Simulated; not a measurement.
**An Al vacancy in chalcopyrite CuAlS2, 63 atoms, charge −3**

Aim: the barrier for an atom's jump, from a relaxed start and a climbing-image band; single points by other levels frame it (PBEsol and HSE06).

Program: an electronic-structure code, PAW, plane waves. These are calculated values, not measurements.

### Step 1. The starting cell

63 atoms (16 Cu, 15 Al, 32 S); a = 10.509 Å, b = 10.509 Å, c = 10.460 Å, α = 90.00°, β = 90.00°, γ = 90.00°. All atoms were shaken off their sites by about 0.02 Å along each axis. Defect site 1: (0.500, 0.500, 0.500).

The runs, in order: (2) PBEsol relaxation at the single k point (¼, ¼, ¼), on 1 × NVIDIA GB200 with 8 threads of Arm Neoverse-V2; (3) HSE06 single point at the single k point (¼, ¼, ¼), on 1 × NVIDIA GB200 with 8 threads of Arm Neoverse-V2; (4) PBEsol band at the single k point (¼, ¼, ¼), on 1 × NVIDIA GB200 with 8 threads of Arm Neoverse-V2; (5) HSE06 single point at the single k point (¼, ¼, ¼), on 1 × NVIDIA GB200 with 8 threads of Arm Neoverse-V2.

### Step 2. Relaxation of the positions (PBEsol)

in.yaml reads:

```yaml
crystal:
  lattice:
    - [10.509416, -0.000016, -0.000020]
    - [-0.000016, 10.509416, -0.000020]
    - [-0.000020, -0.000020, 10.460495]
  atoms:
    - { symbol: Cu, position: [0.998988, 0.997966, 0.998714] }
    - { symbol: Cu, position: [0.001459, 0.501505, 0.997842] }
    - { symbol: Cu, position: [0.501381, 0.997510, 0.001754] }
    - { symbol: Cu, position: [0.501084, 0.500491, 0.998749] }
    - { symbol: Cu, position: [0.998574, 0.253099, 0.250114] }
    - { symbol: Cu, position: [0.998151, 0.749429, 0.250356] }
    - { symbol: Cu, position: [0.500869, 0.250055, 0.252353] }
    - { symbol: Cu, position: [0.500541, 0.751031, 0.250895] }
    - { symbol: Cu, position: [0.251908, 0.998580, 0.750369] }
    - { symbol: Cu, position: [0.249428, 0.503577, 0.751243] }
    - { symbol: Cu, position: [0.751453, 0.993712, 0.750119] }
    - { symbol: Cu, position: [0.751894, 0.500897, 0.749576] }
    - { symbol: Cu, position: [0.250673, 0.247980, 0.499524] }
    - { symbol: Cu, position: [0.249675, 0.749866, 0.504587] }
    - { symbol: Cu, position: [0.747961, 0.246912, 0.502128] }
    - { symbol: Cu, position: [0.747732, 0.749237, 0.502300] }
    - { symbol: Al, position: [0.999103, 0.002147, 0.500754] }
    - { symbol: Al, position: [0.999566, 0.500122, 0.497367] }
    - { symbol: Al, position: [0.501087, 0.998128, 0.497988] }
    - { symbol: Al, position: [0.249079, 0.999950, 0.247606] }
    - { symbol: Al, position: [0.248195, 0.499662, 0.251001] }
    - { symbol: Al, position: [0.747668, 0.002770, 0.249886] }
    - { symbol: Al, position: [0.751466, 0.501130, 0.247185] }
    - { symbol: Al, position: [0.249107, 0.247901, 0.001312] }
    - { symbol: Al, position: [0.250014, 0.748854, 0.998865] }
    - { symbol: Al, position: [0.748207, 0.247152, 0.999889] }
    - { symbol: Al, position: [0.750662, 0.744924, 0.998106] }
    - { symbol: Al, position: [0.001454, 0.250473, 0.746768] }
    - { symbol: Al, position: [0.000156, 0.747024, 0.751332] }
    - { symbol: Al, position: [0.502866, 0.251578, 0.750965] }
    - { symbol: Al, position: [0.497687, 0.750780, 0.746845] }
    - { symbol: S, position: [0.126047, 0.121944, 0.127355] }
    - { symbol: S, position: [0.123537, 0.622937, 0.123018] }
    - { symbol: S, position: [0.624264, 0.122582, 0.126187] }
    - { symbol: S, position: [0.629081, 0.626830, 0.124815] }
    - { symbol: S, position: [0.125230, 0.125940, 0.626615] }
    - { symbol: S, position: [0.123533, 0.625679, 0.624930] }
    - { symbol: S, position: [0.623033, 0.127865, 0.624480] }
    - { symbol: S, position: [0.624246, 0.624945, 0.624377] }
    - { symbol: S, position: [0.372491, 0.374306, 0.123268] }
    - { symbol: S, position: [0.374839, 0.874832, 0.124678] }
    - { symbol: S, position: [0.870905, 0.372999, 0.127135] }
    - { symbol: S, position: [0.877140, 0.873968, 0.124435] }
    - { symbol: S, position: [0.376050, 0.125629, 0.373815] }
    - { symbol: S, position: [0.374032, 0.624653, 0.375059] }
    - { symbol: S, position: [0.875551, 0.124274, 0.371498] }
    - { symbol: S, position: [0.877013, 0.624874, 0.377170] }
    - { symbol: S, position: [0.125500, 0.376599, 0.373365] }
    - { symbol: S, position: [0.124769, 0.874689, 0.374570] }
    - { symbol: S, position: [0.626462, 0.374794, 0.375693] }
    - { symbol: S, position: [0.626668, 0.874667, 0.375215] }
    - { symbol: S, position: [0.124731, 0.376784, 0.876171] }
    - { symbol: S, position: [0.124366, 0.875370, 0.876181] }
    - { symbol: S, position: [0.627213, 0.378455, 0.877433] }
    - { symbol: S, position: [0.624004, 0.875971, 0.874912] }
    - { symbol: S, position: [0.373915, 0.374618, 0.627199] }
    - { symbol: S, position: [0.380364, 0.872605, 0.623743] }
    - { symbol: S, position: [0.876753, 0.371937, 0.624307] }
    - { symbol: S, position: [0.875929, 0.874307, 0.626273] }
    - { symbol: S, position: [0.374569, 0.126797, 0.875880] }
    - { symbol: S, position: [0.375428, 0.625075, 0.873359] }
    - { symbol: S, position: [0.876687, 0.124604, 0.873195] }
    - { symbol: S, position: [0.873339, 0.623954, 0.877391] }
  symmetry: { detect: false }
kpoints:
  mp_grid: { grid: [1, 1, 1], shift: [0.25, 0.25, 0.25] }
hamiltonian:
  xc: pbesol
total_charge: -3
scf:
  occupations: { method: fermi_dirac, width: 0.01 }
relax:
  f_tol: 0.03
  max_steps: 80
  escape_saddle: false
  adjacent_minimum: "off"
output:
  forces: true
  eigenvalues: true
  populations: true
  charged_corrections: { epsilon: 7 }
```

Started as:

```
$ dft run in.yaml --threads 8 --pin off --max-ram 118750MiB --runs-dir r --events-out ev --progress --plain --backend cuda --devices 0, --max-vram 170GiB
```

The log of this run was not kept. Its report gave:

```
                           item             value
                    plane waves             22639
                       k points                 1
                          bands               335
                      electrons               544
SCF iterations of the last step                 9
               free energy (eV)      -141631.8727
        E at zero smearing (eV)      -141631.8727
              Fermi energy (eV)             8.582
           largest force (eV/Å)  0.010 on atom 56
             monopole term (eV)             2.503
```

It took 5.1 s on 1 × NVIDIA GB200 with 8 threads of Arm Neoverse-V2, shared host; peak host memory 1.9 GiB.

The walk:

```
accepted step  energy change (eV)  largest force component (eV/Å)  SCF cycles
            1               0.000                           1.603          10
            2              -0.789                           0.706           7
            3              -1.007                           0.117           7
            4              -1.026                           0.045          10
            5              -1.027                           0.056           9
            6              -1.030                           0.010           9
```

Largest shifts, less the median shift:

```
atom  shift (Å)      dx      dy      dz
Al31      0.172   0.125  -0.097  -0.068
Al23      0.168  -0.076  -0.116   0.095
Al30      0.162  -0.124   0.043  -0.095
Al21      0.158   0.097   0.106   0.064
 S39      0.152  -0.080  -0.097  -0.084
 S56      0.137   0.088   0.071  -0.078
Cu10      0.126   0.067  -0.103  -0.024
Cu15      0.118  -0.004   0.088  -0.079
```

Distances from the vacant site:

```
atom  before (Å)  after (Å)  own shift (Å)
 S39       2.263      2.114          0.150
 S56       2.294      2.162          0.132
 S50       2.278      2.164          0.115
 S45       2.275      2.169          0.107
Al31       3.690      3.578          0.168
Al21       3.713      3.598          0.159
Al30       3.703      3.611          0.160
Al23       3.739      3.614          0.172
```

Top filled level 7.498 eV, lowest empty level 9.668 eV: 2.17 eV apart at the single k point (¼, ¼, ¼).

### Step 3. Single point with HSE06

in.yaml reads:

```yaml
crystal:
  lattice:
    - [10.509416, -0.000016, -0.000020]
    - [-0.000016, 10.509416, -0.000020]
    - [-0.000020, -0.000020, 10.460495]
  atoms:
    - { symbol: Cu, position: [0.000446, 0.000547, 0.000809] }
    - { symbol: Cu, position: [0.000131, 0.500823, 0.000052] }
    - { symbol: Cu, position: [0.500414, 0.000148, 0.000999] }
    - { symbol: Cu, position: [0.500243, 0.500375, 0.000728] }
    - { symbol: Cu, position: [0.001057, 0.251880, 0.251229] }
    - { symbol: Cu, position: [0.001414, 0.748196, 0.250945] }
    - { symbol: Cu, position: [0.507621, 0.255009, 0.253309] }
    - { symbol: Cu, position: [0.495158, 0.745491, 0.252516] }
    - { symbol: Cu, position: [0.252711, 0.000462, 0.750609] }
    - { symbol: Cu, position: [0.255664, 0.493727, 0.749502] }
    - { symbol: Cu, position: [0.749023, 0.998992, 0.750484] }
    - { symbol: Cu, position: [0.744740, 0.506228, 0.748030] }
    - { symbol: Cu, position: [0.255668, 0.254779, 0.506660] }
    - { symbol: Cu, position: [0.253226, 0.746215, 0.495772] }
    - { symbol: Cu, position: [0.747392, 0.255231, 0.495154] }
    - { symbol: Cu, position: [0.744275, 0.746072, 0.506847] }
    - { symbol: Al, position: [0.999799, 0.999682, 0.499963] }
    - { symbol: Al, position: [0.999519, 0.499732, 0.498951] }
    - { symbol: Al, position: [0.499888, 0.999685, 0.500321] }
    - { symbol: Al, position: [0.251748, 0.999703, 0.251552] }
    - { symbol: Al, position: [0.257247, 0.509744, 0.257689] }
    - { symbol: Al, position: [0.749232, 0.999459, 0.251212] }
    - { symbol: Al, position: [0.744024, 0.490087, 0.256788] }
    - { symbol: Al, position: [0.251685, 0.251814, 0.000847] }
    - { symbol: Al, position: [0.251291, 0.748595, 0.998692] }
    - { symbol: Al, position: [0.748654, 0.251014, 0.998974] }
    - { symbol: Al, position: [0.748201, 0.748189, 0.999781] }
    - { symbol: Al, position: [0.000459, 0.250639, 0.748030] }
    - { symbol: Al, position: [0.999515, 0.748147, 0.747790] }
    - { symbol: Al, position: [0.490912, 0.255637, 0.742471] }
    - { symbol: Al, position: [0.509377, 0.741535, 0.740912] }
    - { symbol: S, position: [0.126787, 0.124719, 0.125598] }
    - { symbol: S, position: [0.126462, 0.624159, 0.123235] }
    - { symbol: S, position: [0.626836, 0.123780, 0.124345] }
    - { symbol: S, position: [0.627583, 0.623441, 0.126335] }
    - { symbol: S, position: [0.124304, 0.124035, 0.624152] }
    - { symbol: S, position: [0.124664, 0.623110, 0.625589] }
    - { symbol: S, position: [0.623322, 0.125048, 0.625238] }
    - { symbol: S, position: [0.616434, 0.615630, 0.616875] }
    - { symbol: S, position: [0.373191, 0.375326, 0.127289] }
    - { symbol: S, position: [0.373515, 0.874946, 0.124144] }
    - { symbol: S, position: [0.874301, 0.374551, 0.123187] }
    - { symbol: S, position: [0.873491, 0.873818, 0.124996] }
    - { symbol: S, position: [0.375433, 0.125203, 0.374581] }
    - { symbol: S, position: [0.380677, 0.619752, 0.380987] }
    - { symbol: S, position: [0.874970, 0.123657, 0.375247] }
    - { symbol: S, position: [0.873356, 0.622932, 0.374117] }
    - { symbol: S, position: [0.126532, 0.376923, 0.374750] }
    - { symbol: S, position: [0.124614, 0.875974, 0.375281] }
    - { symbol: S, position: [0.619927, 0.381681, 0.381088] }
    - { symbol: S, position: [0.624055, 0.874629, 0.373966] }
    - { symbol: S, position: [0.123726, 0.373170, 0.875641] }
    - { symbol: S, position: [0.124180, 0.873134, 0.873796] }
    - { symbol: S, position: [0.623491, 0.371888, 0.873274] }
    - { symbol: S, position: [0.623183, 0.872502, 0.875429] }
    - { symbol: S, position: [0.382079, 0.381296, 0.620306] }
    - { symbol: S, position: [0.376710, 0.873406, 0.625320] }
    - { symbol: S, position: [0.874946, 0.375019, 0.625569] }
    - { symbol: S, position: [0.875309, 0.874008, 0.623619] }
    - { symbol: S, position: [0.375563, 0.125914, 0.876832] }
    - { symbol: S, position: [0.375641, 0.626851, 0.873118] }
    - { symbol: S, position: [0.874937, 0.125809, 0.874048] }
    - { symbol: S, position: [0.874821, 0.625774, 0.874645] }
  symmetry: { detect: false }
kpoints:
  mp_grid: { grid: [1, 1, 1], shift: [0.25, 0.25, 0.25] }
hamiltonian:
  xc: hse06
total_charge: -3
scf:
  occupations: { method: fermi_dirac, width: 0.01 }
output:
  forces: true
  eigenvalues: true
  populations: true
  charged_corrections: { epsilon: 7 }
  eigenstates: { kpoints: [[0.25, 0.25, 0.25]], e_range: [-6.0, 6.0], localisation: true }
```

Started as:

```
$ dft run in.yaml --threads 8 --pin off --max-ram 118750MiB --runs-dir r --events-out ev --progress --plain --backend cuda --devices 0, --max-vram 170GiB
```

Only the run's report was kept, not its log:

```
                   item             value
            plane waves             22639
               k points                 1
                  bands               335
              electrons               544
         SCF iterations                26
   outer exchange loops                 3
       free energy (eV)      -142970.9753
E at zero smearing (eV)      -142970.9753
      Fermi energy (eV)             8.467
   largest force (eV/Å)  0.551 on atom 51
     monopole term (eV)             2.503
```

Wall time 18 s (1 × NVIDIA GB200 with 8 threads of Arm Neoverse-V2, shared host); peak host memory 3.7 GiB.

Spacing of the frontier levels at the single k point (¼, ¼, ¼): 3.28 eV (6.827 to 10.110 eV).

Frontier states and how far they spread:

```
level (eV)  spin  filling  atoms sharing it  main element  its share  largest atom
     -0.34  both     2.00              14.9            Cu       0.49   Cu12 (0.14)
     -0.22  both     2.00               9.7             S       0.53    S39 (0.26)
     -0.03  both     2.00              14.6             S       0.58    S45 (0.16)
      0.00  both     2.00              16.6             S       0.57    S56 (0.13)
      3.28  both     0.00              52.5             S       0.39             –
      3.29  both     0.00              51.5             S       0.38             –
      3.32  both     0.00              53.8             S       0.39             –
      3.57  both     0.00              56.2             S       0.49             –
```


### Step 4. Elastic band between the two sites

Edit in.yaml of step 3 so:

```diff
@@ -73,3 +73,3 @@
 hamiltonian:
-  xc: hse06
+  xc: pbesol
 total_charge: -3
@@ -77,7 +77,70 @@
   occupations: { method: fermi_dirac, width: 0.01 }
-output:
-  forces: true
-  eigenvalues: true
-  populations: true
-  charged_corrections: { epsilon: 7 }
-  eigenstates: { kpoints: [[0.25, 0.25, 0.25]], e_range: [-6.0, 6.0], localisation: true }
+neb:
+  images: 5
+  f_tol: 0.06
+  max_iterations: 90
+  relax_end_points: true
+  final_atoms:
+    - { symbol: Cu, position: [0.000446, 0.000547, 0.000809] }
+    - { symbol: Cu, position: [0.000131, 0.500823, 0.000052] }
+    - { symbol: Cu, position: [0.500414, 0.000148, 0.000999] }
+    - { symbol: Cu, position: [0.500243, 0.500375, 0.000728] }
+    - { symbol: Cu, position: [0.001057, 0.251880, 0.251229] }
+    - { symbol: Cu, position: [0.001414, 0.748196, 0.250945] }
+    - { symbol: Cu, position: [0.507621, 0.255009, 0.253309] }
+    - { symbol: Cu, position: [0.495158, 0.745491, 0.252516] }
+    - { symbol: Cu, position: [0.252711, 0.000462, 0.750609] }
+    - { symbol: Cu, position: [0.255664, 0.493727, 0.749502] }
+    - { symbol: Cu, position: [0.749023, 0.998992, 0.750484] }
+    - { symbol: Cu, position: [0.744740, 0.506228, 0.748030] }
+    - { symbol: Cu, position: [0.255668, 0.254779, 0.506660] }
+    - { symbol: Cu, position: [0.253226, 0.746215, 0.495772] }
+    - { symbol: Cu, position: [0.747392, 0.255231, 0.495154] }
+    - { symbol: Cu, position: [0.744275, 0.746072, 0.506847] }
+    - { symbol: Al, position: [0.999799, 0.999682, 0.499963] }
+    - { symbol: Al, position: [0.999519, 0.499732, 0.498951] }
+    - { symbol: Al, position: [0.499888, 0.999685, 0.500321] }
+    - { symbol: Al, position: [0.251748, 0.999703, 0.251552] }
+    - { symbol: Al, position: [0.257247, 0.509744, 0.257689] }
+    - { symbol: Al, position: [0.749232, 0.999459, 0.251212] }
+    - { symbol: Al, position: [0.500000, 0.500000, 0.500000] }
+    - { symbol: Al, position: [0.251685, 0.251814, 0.000847] }
+    - { symbol: Al, position: [0.251291, 0.748595, 0.998692] }
+    - { symbol: Al, position: [0.748654, 0.251014, 0.998974] }
+    - { symbol: Al, position: [0.748201, 0.748189, 0.999781] }
+    - { symbol: Al, position: [0.000459, 0.250639, 0.748030] }
+    - { symbol: Al, position: [0.999515, 0.748147, 0.747790] }
+    - { symbol: Al, position: [0.490912, 0.255637, 0.742471] }
+    - { symbol: Al, position: [0.509377, 0.741535, 0.740912] }
+    - { symbol: S, position: [0.126787, 0.124719, 0.125598] }
+    - { symbol: S, position: [0.126462, 0.624159, 0.123235] }
+    - { symbol: S, position: [0.626836, 0.123780, 0.124345] }
+    - { symbol: S, position: [0.627583, 0.623441, 0.126335] }
+    - { symbol: S, position: [0.124304, 0.124035, 0.624152] }
+    - { symbol: S, position: [0.124664, 0.623110, 0.625589] }
+    - { symbol: S, position: [0.623322, 0.125048, 0.625238] }
+    - { symbol: S, position: [0.616434, 0.615630, 0.616875] }
+    - { symbol: S, position: [0.373191, 0.375326, 0.127289] }
+    - { symbol: S, position: [0.373515, 0.874946, 0.124144] }
+    - { symbol: S, position: [0.874301, 0.374551, 0.123187] }
+    - { symbol: S, position: [0.873491, 0.873818, 0.124996] }
+    - { symbol: S, position: [0.375433, 0.125203, 0.374581] }
+    - { symbol: S, position: [0.380677, 0.619752, 0.380987] }
+    - { symbol: S, position: [0.874970, 0.123657, 0.375247] }
+    - { symbol: S, position: [0.873356, 0.622932, 0.374117] }
+    - { symbol: S, position: [0.126532, 0.376923, 0.374750] }
+    - { symbol: S, position: [0.124614, 0.875974, 0.375281] }
+    - { symbol: S, position: [0.619927, 0.381681, 0.381088] }
+    - { symbol: S, position: [0.624055, 0.874629, 0.373966] }
+    - { symbol: S, position: [0.123726, 0.373170, 0.875641] }
+    - { symbol: S, position: [0.124180, 0.873134, 0.873796] }
+    - { symbol: S, position: [0.623491, 0.371888, 0.873274] }
+    - { symbol: S, position: [0.623183, 0.872502, 0.875429] }
+    - { symbol: S, position: [0.382079, 0.381296, 0.620306] }
+    - { symbol: S, position: [0.376710, 0.873406, 0.625320] }
+    - { symbol: S, position: [0.874946, 0.375019, 0.625569] }
+    - { symbol: S, position: [0.875309, 0.874008, 0.623619] }
+    - { symbol: S, position: [0.375563, 0.125914, 0.876832] }
+    - { symbol: S, position: [0.375641, 0.626851, 0.873118] }
+    - { symbol: S, position: [0.874937, 0.125809, 0.874048] }
+    - { symbol: S, position: [0.874821, 0.625774, 0.874645] }
```

Started as:

```
$ dft run in.yaml --threads 8 --pin off --max-ram 118750MiB --runs-dir r --events-out ev --progress --plain --backend cuda --devices 0, --max-vram 170GiB
```

From the report of the run (the log itself wasn't saved):

```
                           item            value
                    plane waves            22639
                       k points                1
                          bands              335
                      electrons              544
SCF iterations of the last step                7
               free energy (eV)     -141630.8367
        E at zero smearing (eV)     -141630.8367
              Fermi energy (eV)            8.348
           largest force (eV/Å)  0.031 on atom 8
```

Run time: 35 s. Hardware: 1 × NVIDIA GB200 with 8 threads of Arm Neoverse-V2, shared host; peak host memory 2.7 GiB.

The converged band, image by image:

```
image  path (Å)  energy (eV)  Al23: x      y  z (Å)
    0      0.00        0.000    7.819  5.151  2.686
    1      0.76        0.583    7.426  5.490  3.069
    2      1.53        1.036    6.976  5.876  3.520
    3      2.25        0.991    6.539  5.970  3.936
    4      2.97        1.013    6.104  5.839  4.369
    5      3.69        0.510    5.681  5.468  4.794
    6      4.41        0.000    5.319  5.158  5.150
```

At the highest image the nearest atoms to Al23 are S50 at 2.15 Å, S47 at 2.32 Å, S35 at 2.34 Å, Cu8 at 2.74 Å, Cu16 at 2.76 Å.

The barrier read from these images is 1.04 eV, at the single k point (¼, ¼, ¼) in a cell of 63 atoms.

(Continued in part 2 of 2.)
